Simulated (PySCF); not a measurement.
# C3H6BNSi: core binding energies at several levels of theory, part 3 of 4

PySCF 2.14.0. Atoms count from 0.

## 7. Core-electron binding energies: HF, X2C

Job settings and geometry (Å):

```
{"job": {"kind": "xps", "xc": "HF"}, "charge": 0, "multiplicity": 1}
C     -0.295388    -1.731840    -3.015826
C     -0.315344    -0.806604    -2.031181
B     -0.924331    -1.187537    -0.655347
N     -1.912135     2.874351    -2.076110
C     -1.026588     2.131122    -2.169952
Si     0.372346     0.908035    -2.317729
H      0.114132    -1.539626    -4.016525
H     -0.698853    -2.738908    -2.849772
H     -1.373132    -2.299798    -0.493677
H     -0.953212    -0.398687     0.260830
H      1.367527     1.296233    -1.279989
H      0.944707     1.069325    -3.684656
```

With the program's defaults for keys left out, this is: delta-SCF UKS HF, pcX-2 on the ionised atom, pcseg-1 elsewhere, spin-free X2C.

Output:

```text
ground state, core basis on atom 0 (C), 149 functions
  cycle   1  E = -485.60124152  |g| = 5.24e-01
  cycle   2  E = -485.67736353  |g| = 3.84e-01
  cycle   3  E = -485.70871278  |g| = 9.47e-02
  cycle   4  E = -485.71200690  |g| = 2.13e-02
  cycle   5  E = -485.71216198  |g| = 6.08e-03
  cycle   6  E = -485.71217607  |g| = 2.33e-03
  cycle   7  E = -485.71217839  |g| = 7.93e-04
  cycle   8  E = -485.71217861  |g| = 2.17e-04
  E(ground) = -485.71217861 Eh
hole in C 1s of atom 0
  cycle   1  E = -474.41361023  |g| = 1.48e+00
  cycle   2  E = -474.70734330  |g| = 9.21e-01
  cycle   3  E = -474.99059299  |g| = 1.37e-01
  cycle   4  E = -475.00086012  |g| = 4.68e-02
  cycle   5  E = -475.00271260  |g| = 2.67e-02
  cycle   6  E = -475.00446321  |g| = 2.15e-02
  cycle   7  E = -475.00577713  |g| = 1.77e-02
  cycle   8  E = -475.00752612  |g| = 1.53e-02
  cycle   9  E = -475.01021086  |g| = 7.57e-03
  cycle  10  E = -475.01066417  |g| = 2.01e-03
  cycle  11  E = -475.01066770  |g| = 9.62e-04
  cycle  12  E = -475.01067214  |g| = 5.33e-04
  cycle  13  E = -475.01067307  |g| = 2.13e-04
  E(ion) = -475.01067307 Eh   <S^2> = 1.0917   hole on atom = 1.000   binding energy = 291.203 eV
ground state, core basis on atom 1 (C), 149 functions
  cycle   1  E = -485.71466238  |g| = 2.73e-02
  cycle   2  E = -485.71474131  |g| = 5.32e-03
  cycle   3  E = -485.71474659  |g| = 3.35e-03
  cycle   4  E = -485.71474924  |g| = 4.05e-04
  E(ground) = -485.71474924 Eh
hole in C 1s of atom 1
  cycle   1  E = -474.47625012  |g| = 1.50e+00
  cycle   2  E = -474.77347509  |g| = 9.01e-01
  cycle   3  E = -475.04858308  |g| = 1.35e-01
  cycle   4  E = -475.05676875  |g| = 3.93e-02
  cycle   5  E = -475.05781109  |g| = 2.11e-02
  cycle   6  E = -475.05850384  |g| = 1.54e-02
  cycle   7  E = -475.05919365  |g| = 1.04e-02
  cycle   8  E = -475.05981604  |g| = 7.30e-03
  cycle   9  E = -475.06021999  |g| = 3.62e-03
  cycle  10  E = -475.06033849  |g| = 1.07e-03
  cycle  11  E = -475.06034262  |g| = 3.62e-04
  E(ion) = -475.06034262 Eh   <S^2> = 0.8783   hole on atom = 1.000   binding energy = 289.921 eV
ground state, core basis on atom 2 (B), 149 functions
  cycle   1  E = -485.70367321  |g| = 2.34e-02
  cycle   2  E = -485.70374535  |g| = 6.33e-03
  cycle   3  E = -485.70375506  |g| = 2.62e-03
  cycle   4  E = -485.70375693  |g| = 4.67e-04
  E(ground) = -485.70375693 Eh
hole in B 1s of atom 2
  cycle   1  E = -478.08220826  |g| = 1.14e+00
  cycle   2  E = -478.32395765  |g| = 5.75e-01
  cycle   3  E = -478.47282667  |g| = 1.69e-01
  cycle   4  E = -478.48802039  |g| = 3.17e-02
  cycle   5  E = -478.48918169  |g| = 1.63e-02
  cycle   6  E = -478.48998431  |g| = 1.09e-02
  cycle   7  E = -478.49057736  |g| = 9.58e-03
  cycle   8  E = -478.49107885  |g| = 9.62e-03
  cycle   9  E = -478.49133962  |g| = 9.68e-03
  cycle  10  E = -478.49043788  |g| = 9.59e-03
[... 30 cycles left out ...]
  cycle  41  E = -478.48833661  |g| = 4.23e-02
  cycle  42  E = -478.48607111  |g| = 3.84e-02
  cycle  43  E = -478.48443753  |g| = 4.74e-02
  cycle  44  E = -478.48506157  |g| = 4.38e-02
  cycle  45  E = -478.48473943  |g| = 4.17e-02
  cycle  46  E = -478.48448826  |g| = 5.02e-02
  cycle  47  E = -478.48338671  |g| = 3.95e-02
  cycle  48  E = -478.48451302  |g| = 3.43e-02
  cycle  49  E = -478.48584835  |g| = 4.11e-02
  cycle  50  E = -478.48709116  |g| = 3.01e-02
hole again with damping 0.5
  cycle   1  E = -478.08220826  |g| = 1.14e+00
  cycle   2  E = -478.32395765  |g| = 5.75e-01
  cycle   3  E = -478.48488353  |g| = 7.74e-02
  cycle   4  E = -478.48737691  |g| = 4.18e-02
  cycle   5  E = -478.48827716  |g| = 2.76e-02
  cycle   6  E = -478.48922152  |g| = 1.58e-02
  cycle   7  E = -478.48983726  |g| = 1.17e-02
  cycle   8  E = -478.49056821  |g| = 9.54e-03
  cycle   9  E = -478.49099499  |g| = 9.44e-03
  cycle  10  E = -478.49134204  |g| = 9.55e-03
[... 60 cycles left out ...]
  cycle  71  E = -478.48679952  |g| = 1.26e-02
  cycle  72  E = -478.48752385  |g| = 1.19e-02
  cycle  73  E = -478.48680352  |g| = 1.20e-02
  cycle  74  E = -478.48664981  |g| = 1.23e-02
  cycle  75  E = -478.48639640  |g| = 1.28e-02
  cycle  76  E = -478.48644988  |g| = 1.28e-02
  cycle  77  E = -478.48651434  |g| = 1.27e-02
  cycle  78  E = -478.48839419  |g| = 1.44e-02
  cycle  79  E = -478.48538853  |g| = 2.39e-02
  cycle  80  E = -478.48387850  |g| = 2.95e-02
hole again, all orbitals by overlap
  cycle   1  E = -478.08220826  |g| = 1.14e+00
  cycle   2  E = -478.32395765  |g| = 5.75e-01
  cycle   3  E = -478.48488353  |g| = 7.74e-02
  cycle   4  E = -478.48737691  |g| = 4.18e-02
  cycle   5  E = -478.48827716  |g| = 2.76e-02
  cycle   6  E = -478.48922152  |g| = 1.58e-02
  cycle   7  E = -478.48983726  |g| = 1.17e-02
  cycle   8  E = -478.49056821  |g| = 9.54e-03
  cycle   9  E = -478.49099499  |g| = 9.44e-03
  cycle  10  E = -478.49134204  |g| = 9.55e-03
[... 60 cycles left out ...]
  cycle  71  E = -478.48679952  |g| = 1.26e-02
  cycle  72  E = -478.48752385  |g| = 1.19e-02
  cycle  73  E = -478.48680352  |g| = 1.20e-02
  cycle  74  E = -478.48664981  |g| = 1.23e-02
  cycle  75  E = -478.48639640  |g| = 1.28e-02
  cycle  76  E = -478.48644988  |g| = 1.28e-02
  cycle  77  E = -478.48651434  |g| = 1.27e-02
  cycle  78  E = -478.48839419  |g| = 1.44e-02
  cycle  79  E = -478.48538853  |g| = 2.39e-02
  cycle  80  E = -478.48387850  |g| = 2.95e-02
  E(ion) = -478.48387850 Eh   <S^2> = 0.8787   hole on atom = 1.000   binding energy = 196.463 eV
ground state, core basis on atom 3 (N), 149 functions
  cycle   1  E = -485.72542219  |g| = 3.27e-02
  cycle   2  E = -485.72553741  |g| = 6.28e-03
  cycle   3  E = -485.72554328  |g| = 4.95e-03
  cycle   4  E = -485.72554837  |g| = 6.64e-04
  cycle   5  E = -485.72554854  |g| = 1.80e-04
  E(ground) = -485.72554854 Eh
hole in N 1s of atom 3
  cycle   1  E = -470.13688657  |g| = 1.82e+00
  cycle   2  E = -470.39572121  |g| = 1.24e+00
  cycle   3  E = -470.81836331  |g| = 2.23e-01
  cycle   4  E = -470.83753754  |g| = 5.65e-02
  cycle   5  E = -470.83979798  |g| = 2.77e-02
  cycle   6  E = -470.84184024  |g| = 2.26e-02
  cycle   7  E = -470.84375101  |g| = 1.84e-02
  cycle   8  E = -470.84628109  |g| = 1.13e-02
  cycle   9  E = -470.84655998  |g| = 2.03e-03
  cycle  10  E = -470.84656794  |g| = 8.49e-04
  cycle  11  E = -470.84656891  |g| = 2.87e-04
  E(ion) = -470.84656891 Eh   <S^2> = 1.0053   hole on atom = 1.000   binding energy = 404.878 eV
ground state, core basis on atom 4 (C), 149 functions
  cycle   1  E = -485.71811779  |g| = 3.32e-02
  cycle   2  E = -485.71820218  |g| = 1.96e-02
  cycle   3  E = -485.71827577  |g| = 6.35e-03
  cycle   4  E = -485.71828443  |g| = 2.89e-04
  E(ground) = -485.71828443 Eh
hole in C 1s of atom 4
  cycle   1  E = -474.46029314  |g| = 1.48e+00
  cycle   2  E = -474.66266153  |g| = 9.78e-01
  cycle   3  E = -474.95706831  |g| = 3.09e-01
  cycle   4  E = -474.99386893  |g| = 5.56e-02
  cycle   5  E = -474.99640974  |g| = 2.87e-02
  cycle   6  E = -474.99873360  |g| = 2.79e-02
  cycle   7  E = -475.00062866  |g| = 2.77e-02
  cycle   8  E = -475.00320088  |g| = 2.72e-02
  cycle   9  E = -474.98705399  |g| = 1.10e-01
  cycle  10  E = -475.01387250  |g| = 8.90e-03
  cycle  11  E = -475.01438547  |g| = 3.47e-03
  cycle  12  E = -475.01441851  |g| = 1.76e-03
  cycle  13  E = -475.01442965  |g| = 5.89e-04
  cycle  14  E = -475.01443134  |g| = 2.52e-04
  E(ion) = -475.01443134 Eh   <S^2> = 1.3412   hole on atom = 1.000   binding energy = 291.267 eV
ground state, core basis on atom 5 (Si), 160 functions
  cycle   1  E = -485.78138100  |g| = 7.33e-02
  cycle   2  E = -485.78160499  |g| = 7.83e-03
  cycle   3  E = -485.78161808  |g| = 3.04e-03
  cycle   4  E = -485.78162033  |g| = 1.35e-03
  cycle   5  E = -485.78162084  |g| = 4.26e-04
  E(ground) = -485.78162084 Eh
hole in Si 1s of atom 5
  cycle   1  E = -416.79860668  |g| = 4.32e+00
  cycle   2  E = -417.72487398  |g| = 1.02e+00
  cycle   3  E = -417.83439477  |g| = 1.83e-01
  cycle   4  E = -417.84354443  |g| = 1.07e-01
  cycle   5  E = -417.84864371  |g| = 1.14e-02
  cycle   6  E = -417.84873600  |g| = 4.19e-03
  cycle   7  E = -417.84876457  |g| = 2.17e-03
  cycle   8  E = -417.84877429  |g| = 1.31e-03
  cycle   9  E = -417.84877952  |g| = 9.16e-04
  cycle  10  E = -417.84878317  |g| = 7.76e-04
  cycle  11  E = -417.84878579  |g| = 7.35e-04
  cycle  12  E = -417.84878877  |g| = 7.11e-04
  cycle  13  E = -417.84880008  |g| = 6.27e-04
  cycle  14  E = -417.84881937  |g| = 4.77e-04
  E(ion) = -417.84881937 Eh   <S^2> = 0.7586   hole on atom = 1.000   binding energy = 1848.546 eV
hole in Si 2p of atom 5
  cycle   1  E = -481.51071664  |g| = 1.21e+00
  cycle   2  E = -481.78096442  |g| = 4.37e-01
  cycle   3  E = -481.82482070  |g| = 1.22e-01
  cycle   4  E = -481.83073028  |g| = 3.87e-02
  cycle   5  E = -481.83152353  |g| = 8.79e-03
  cycle   6  E = -481.83160969  |g| = 4.40e-03
  cycle   7  E = -481.83165219  |g| = 2.57e-03
  cycle   8  E = -481.83166892  |g| = 1.90e-03
  cycle   9  E = -481.83168183  |g| = 1.72e-03
  cycle  10  E = -481.83169443  |g| = 1.66e-03
  cycle  11  E = -481.83171138  |g| = 1.62e-03
  cycle  12  E = -481.83176343  |g| = 1.50e-03
  cycle  13  E = -481.83189818  |g| = 1.07e-03
  cycle  14  E = -481.83194799  |g| = 5.53e-04
  cycle  15  E = -481.83195411  |g| = 3.43e-04
  E(ion) = -481.83195411 Eh   <S^2> = 0.8060   hole on atom = 1.002   binding energy = 107.476 eV
  2p3/2 = 107.261 eV   2p1/2 = 107.855 eV
```

Wall time 74 s (1 thread of Arm Neoverse V2, shared host); peak memory 0.53 GiB.


## 8. X-ray photoelectron lines: SCAN, X2C

The job, as its differences from that of step 7:

```diff
@@ -1,2 +1,2 @@
-{"job": {"kind": "xps", "xc": "HF"}, "charge": 0, "multiplicity": 1}
+{"job": {"kind": "xps", "basis": "pcX-1"}, "charge": 0, "multiplicity": 1}
 C     -0.295388    -1.731840    -3.015826
```

Method: delta-SCF UKS SCAN, pcX-1 on the ionised atom, pcseg-1 elsewhere, spin-free X2C.

Output:

```text
ground state, core basis on atom 0 (C), 128 functions
  cycle   1  E = -487.38004225  |g| = 4.52e-01
  cycle   2  E = -487.22393446  |g| = 8.85e-01
  cycle   3  E = -487.41720731  |g| = 2.90e-01
  cycle   4  E = -487.43646512  |g| = 6.64e-02
  cycle   5  E = -487.43720091  |g| = 3.97e-02
  cycle   6  E = -487.43762395  |g| = 9.55e-03
  cycle   7  E = -487.43765271  |g| = 2.41e-03
  cycle   8  E = -487.43765358  |g| = 4.55e-04
  E(ground) = -487.47716646 Eh
hole in C 1s of atom 0
  cycle   1  E = -476.13524933  |g| = 1.50e+00
  cycle   2  E = -473.81029447  |g| = 2.23e+00
  cycle   3  E = -476.00679730  |g| = 1.11e+00
  cycle   4  E = -476.56412824  |g| = 5.76e-01
  cycle   5  E = -476.65156449  |g| = 3.75e-01
  cycle   6  E = -476.71531838  |g| = 1.37e-01
  cycle   7  E = -476.72426437  |g| = 2.88e-02
  cycle   8  E = -476.72473304  |g| = 1.03e-02
  cycle   9  E = -476.72482310  |g| = 3.97e-03
  cycle  10  E = -476.72485599  |g| = 2.29e-03
  cycle  11  E = -476.72487300  |g| = 1.47e-03
  cycle  12  E = -476.72488306  |g| = 9.95e-04
  cycle  13  E = -476.72488677  |g| = 3.92e-04
  E(ion) = -476.76358769 Eh   <S^2> = 0.8173   hole on atom = 1.000   binding energy = 291.531 eV
ground state, core basis on atom 1 (C), 128 functions
  cycle   1  E = -487.43673660  |g| = 5.86e-02
  cycle   2  E = -487.43319128  |g| = 1.24e-01
  cycle   3  E = -487.43752911  |g| = 1.21e-02
  cycle   4  E = -487.43755920  |g| = 9.76e-03
  cycle   5  E = -487.43757867  |g| = 3.77e-03
  cycle   6  E = -487.43758210  |g| = 7.07e-04
  cycle   7  E = -487.43758179  |g| = 2.61e-04
  E(ground) = -487.47727741 Eh
hole in C 1s of atom 1
  cycle   1  E = -476.17828033  |g| = 1.51e+00
  cycle   2  E = -473.00123824  |g| = 2.41e+00
  cycle   3  E = -475.80349759  |g| = 1.31e+00
  cycle   4  E = -476.66236452  |g| = 4.50e-01
  cycle   5  E = -476.68556280  |g| = 3.87e-01
  cycle   6  E = -476.75411315  |g| = 1.21e-01
  cycle   7  E = -476.76159544  |g| = 2.83e-02
  cycle   8  E = -476.76204696  |g| = 7.02e-03
  cycle   9  E = -476.76209283  |g| = 3.06e-03
  cycle  10  E = -476.76211116  |g| = 1.45e-03
  cycle  11  E = -476.76211609  |g| = 6.84e-04
  cycle  12  E = -476.76211562  |g| = 2.59e-04
  E(ion) = -476.80077481 Eh   <S^2> = 0.7889   hole on atom = 1.000   binding energy = 290.522 eV
ground state, core basis on atom 2 (B), 128 functions
  cycle   1  E = -487.43530536  |g| = 3.62e-02
  cycle   2  E = -487.43437851  |g| = 6.44e-02
  cycle   3  E = -487.43552450  |g| = 1.36e-02
  cycle   4  E = -487.43555447  |g| = 1.01e-02
  cycle   5  E = -487.43557298  |g| = 3.81e-03
  cycle   6  E = -487.43557863  |g| = 3.07e-04
  E(ground) = -487.47668759 Eh
hole in B 1s of atom 2
  cycle   1  E = -479.81102438  |g| = 1.15e+00
  cycle   2  E = -477.60039471  |g| = 1.93e+00
  cycle   3  E = -479.90537401  |g| = 7.28e-01
  cycle   4  E = -480.08131224  |g| = 5.35e-01
  cycle   5  E = -480.18988526  |g| = 2.64e-01
  cycle   6  E = -480.22371906  |g| = 6.78e-02
  cycle   7  E = -480.22599149  |g| = 3.65e-02
  cycle   8  E = -480.22692182  |g| = 1.60e-02
  cycle   9  E = -480.22726663  |g| = 1.79e-02
  cycle  10  E = -480.22759342  |g| = 1.25e-02
  cycle  11  E = -480.22787833  |g| = 1.19e-02
  cycle  12  E = -480.22807031  |g| = 7.13e-03
  cycle  13  E = -480.22812906  |g| = 1.88e-03
  cycle  14  E = -480.22813417  |g| = 8.76e-04
  cycle  15  E = -480.22813519  |g| = 4.99e-04
  E(ion) = -480.26880306 Eh   <S^2> = 1.0238   hole on atom = 1.000   binding energy = 196.137 eV
ground state, core basis on atom 3 (N), 128 functions
  cycle   1  E = -487.43888232  |g| = 4.24e-02
  cycle   2  E = -487.43607213  |g| = 1.19e-01
  cycle   3  E = -487.43917694  |g| = 9.57e-03
  cycle   4  E = -487.43919626  |g| = 3.75e-03
  cycle   5  E = -487.43920114  |g| = 7.56e-04
  cycle   6  E = -487.43920151  |g| = 2.39e-04
  E(ground) = -487.47702088 Eh
hole in N 1s of atom 3
  cycle   1  E = -471.84953547  |g| = 1.84e+00
  cycle   2  E = -467.33908900  |g| = 2.74e+00
  cycle   3  E = -468.67940240  |g| = 1.81e+00
  cycle   4  E = -472.45663864  |g| = 4.24e-01
  cycle   5  E = -472.35799879  |g| = 6.38e-01
  cycle   6  E = -472.54599889  |g| = 6.52e-02
  cycle   7  E = -472.54797197  |g| = 4.04e-02
  cycle   8  E = -472.54876097  |g| = 2.54e-02
  cycle   9  E = -472.54916808  |g| = 8.64e-03
  cycle  10  E = -472.54927832  |g| = 5.37e-03
  cycle  11  E = -472.54932050  |g| = 1.85e-03
  cycle  12  E = -472.54932436  |g| = 4.98e-04
  E(ion) = -472.58703139 Eh   <S^2> = 0.8187   hole on atom = 1.000   binding energy = 405.177 eV
ground state, core basis on atom 4 (C), 128 functions
  cycle   1  E = -487.43443731  |g| = 7.65e-02
  cycle   2  E = -487.42326367  |g| = 2.32e-01
  cycle   3  E = -487.43563152  |g| = 1.27e-02
  cycle   4  E = -487.43566887  |g| = 5.91e-03
  cycle   5  E = -487.43567580  |g| = 3.41e-03
  cycle   6  E = -487.43567773  |g| = 4.45e-04
  E(ground) = -487.47687346 Eh
hole in C 1s of atom 4
  cycle   1  E = -476.16939161  |g| = 1.50e+00
  cycle   2  E = -470.55759182  |g| = 2.63e+00
  cycle   3  E = -471.94112843  |g| = 1.97e+00
  cycle   4  E = -476.49538975  |g| = 7.06e-01
  cycle   5  E = -476.61291841  |g| = 4.82e-01
  cycle   6  E = -476.70621911  |g| = 1.22e-01
  cycle   7  E = -476.71627659  |g| = 3.06e-02
  cycle   8  E = -476.71659602  |g| = 2.72e-02
  cycle   9  E = -476.71702221  |g| = 1.21e-02
  cycle  10  E = -476.71715936  |g| = 4.61e-03
  cycle  11  E = -476.71721100  |g| = 3.32e-03
  cycle  12  E = -476.71724863  |g| = 1.77e-03
  cycle  13  E = -476.71725433  |g| = 3.97e-04
  E(ion) = -476.75623407 Eh   <S^2> = 0.8227   hole on atom = 1.000   binding energy = 291.723 eV
ground state, core basis on atom 5 (Si), 140 functions
  cycle   1  E = -487.53496235  |g| = 1.86e-01
  cycle   2  E = -487.53080284  |g| = 1.46e-01
  cycle   3  E = -487.52481464  |g| = 2.15e-01
  cycle   4  E = -487.53562184  |g| = 1.42e-02
  cycle   5  E = -487.53567202  |g| = 3.47e-03
  cycle   6  E = -487.53567506  |g| = 1.24e-03
  cycle   7  E = -487.53567592  |g| = 4.01e-04
  E(ground) = -487.53284031 Eh
hole in Si 1s of atom 5
  cycle   1  E = -418.57219103  |g| = 4.35e+00
  cycle   2  E = -418.28191103  |g| = 2.30e+00
  cycle   3  E = -418.18018267  |g| = 1.62e+00
  cycle   4  E = -419.35928663  |g| = 7.52e-01
  cycle   5  E = -419.59676974  |g| = 2.43e-01
  cycle   6  E = -419.62507327  |g| = 8.03e-02
  cycle   7  E = -419.62743746  |g| = 4.86e-02
  cycle   8  E = -419.62880572  |g| = 1.02e-02
  cycle   9  E = -419.62886333  |g| = 3.52e-03
  cycle  10  E = -419.62887005  |g| = 1.25e-03
  cycle  11  E = -419.62887187  |g| = 2.51e-04
  E(ion) = -419.63445655 Eh   <S^2> = 0.7522   hole on atom = 1.000   binding energy = 1847.609 eV
hole in Si 2p of atom 5
  cycle   1  E = -483.22794590  |g| = 1.23e+00
  cycle   2  E = -482.78229131  |g| = 1.33e+00
  cycle   3  E = -483.12342349  |g| = 9.27e-01
  cycle   4  E = -483.52924591  |g| = 2.12e-01
  cycle   5  E = -483.54615671  |g| = 8.88e-02
  cycle   6  E = -483.54989749  |g| = 4.00e-02
  cycle   7  E = -483.55073739  |g| = 1.30e-02
  cycle   8  E = -483.55083456  |g| = 3.17e-03
  cycle   9  E = -483.55083964  |g| = 1.23e-03
  cycle  10  E = -483.55084071  |g| = 3.40e-04
  E(ion) = -483.55945866 Eh   <S^2> = 0.7517   hole on atom = 1.002   binding energy = 108.121 eV
  2p3/2 = 107.880 eV   2p1/2 = 108.502 eV
```

It took 41 s on 1 thread of Arm Neoverse V2, shared host; peak memory 0.53 GiB.

The holes in one table. −ε is the ground-state orbital energy:

```csv
hole,stands for,ΔSCF (eV; 2p as the shell's mean),−ε (eV),⟨S²⟩
C1s on C0,C0,291.53,275.2,0.817
C1s on C1,C1,290.52,274.0,0.789
B1s on B2,B2,196.14 (doubtful),180.5,1.024
N1s on N3,N3,405.18,386.0,0.819
C1s on C4,C4,291.72,274.2,0.823
Si1s on Si5,Si5,1847.61,1794.4,0.752
Si2p on Si5,Si5,108.09,97.3,0.752
```

Doubtful: the ion did not converge, its hole moved, or its ⟨S²⟩ is well above 0.75.

With the spin-orbit splitting: Si5 2p3/2 107.88, 2p1/2 108.50 eV. The table gives each 2p level as the mean over the whole 2p shell (two parts 2p3/2, one part 2p1/2), which differs a little from the single hole in the log.

(Part 3 of 4 ends here.)
